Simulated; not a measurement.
# LaSe: the cost of one run

Program: an electronic-structure code. Level of theory: DFT PBE, scalar-relativistic, plane waves, PAW. These are calculated values, not measurements.

9 further runs of the same task are left out: 9 set aside as unsound or not needed.

## (1) Starting point

It takes space group Fm-3m (No. 225, cubic). Conventional cell: a = 6.107 Å, b = 6.107 Å, c = 6.107 Å, α = 90.00°, β = 90.00°, γ = 90.00°. La (site symmetry m-3m) has 6 Se at 3.05 Å as nearest neighbours. Se (site symmetry m-3m) has 6 La at 3.05 Å as nearest neighbours.

Coordinates:

```xyz
2
Lattice="0.0000 3.0536 3.0536 3.0536 0.0000 3.0536 3.0536 3.0536 0.0000" Properties=species:S:1:pos:R:3 pbc="T T T"
La    3.0536    3.0536    3.0536
Se    0.0000    0.0000    0.0000
```

It is the result of an earlier relaxation at this level (volume 28.47 Å³/atom; gap on the mesh: none (metal)).

## (2) The scan

The energy is mapped over two homogeneous strains (x along [1 0 0], y along [0 1 0], z along [0 0 1] of the conventional cell).

- normal strain along x: 9 values from −15.00 to 15.00 %
- normal strain along y: 9 values from −15.00 to 15.00 %

Nothing else is relaxed (symmetry fixes all fractional coordinates). Energies count from the relaxed crystal. Points are written as (first, second).

## (3) Point (−11.25 %, 11.25 %)

Contents of input.yaml:

```yaml
crystal:
  lattice:
    - [0.0, 3.3971122699, 3.0535840628]
    - [2.7100558557, 0.0, 3.0535840628]
    - [2.7100558557, 3.3971122699, 0.0]
  atoms:
    - { symbol: La, position: [0.5, 0.5, 0.5] }
    - { symbol: Se, position: [0.0, 0.0, 0.0] }
basis:
  ecutwfc: 420
kpoints:
  mp_grid: { grid: [12, 12, 12] }
hamiltonian:
  xc: pbe
scf:
  occupations: { method: gaussian, width: 0.15 }
output:
  forces: true
  stress: true
  eigenvalues: true
```

Run with:

```bash
$ dft run input.yaml --threads 2 --pin off --max-ram 5120MiB --backend cpu --events-out ev --progress --plain --runs-dir out
```

**Question.** How long does this run take on 2 threads of Intel Xeon 6975P-C (Granite Rapids), shared host, and how much memory does it need?

About 4.3 s, with a peak of 0.57 GiB.
